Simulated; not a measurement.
# Am⁹³⁺ in 1s1.75 2s0.25: an all-electron calculation

An exercise on one series of results from a longer session: the logs are not shown, and one member is left open.

The numbers are computed with a radial shooting solver on a logarithmic mesh, Libxc functionals (Dirac Kohn-Sham, PW91, spin-unpolarised, spherical densities, point nucleus), except any that are marked as measured or tabulated.

### Starting point

```
element       : americium (Z = 95)
charge        : +93
electrons     : 2
configuration : 1s1.75 2s0.25
```

The first run:

Settings of this run:

```text
Z 95
configuration 1s1.75 2s0.25 2p0 3s0 3d0
relativity Dirac
functional pw91,pw91
spin unpolarised
j_filling energy
nucleus point
c 137.035999084
```

Steps of the session up to this table: Self-consistent calculation.

One of the session's tables, all rows but one given; the rest of the session is left out.

It belongs to the step «Shells». Sizes of the orbitals, from the radial functions (bohr):

| level | <r> | outermost maximum (interpolated) | 90 % within | nodes |
| --- | --- | --- | --- | --- |
| 1s1/2 | 0.01291 | 0.00761 | 0.0240 | 0 |
| 2s1/2 | 0.05140 | 0.0448 | 0.0813 | 1 |
| 2p1/2 | 0.04099 | 0.0313 | 0.0694 | 0 |
| 2p3/2 | 0.05079 | 0.0401 | 0.0820 | 0 |
| 3s1/2 | ? | ? | ? | ? |
| 3d3/2 | 0.1052 | 0.0897 | 0.160 | 0 |
| 3d5/2 | 0.1098 | 0.0938 | 0.166 | 0 |

**Question.** Estimate the row for 3s1/2.

The run gave: <r>: 0.1224; outermost maximum (interpolated): 0.118; 90 % within: 0.180; nodes: 2. In the column «<r>» it is the highest.

Time and hardware: the run behind this took 0.03 s of wall time on one thread (processor not recorded).
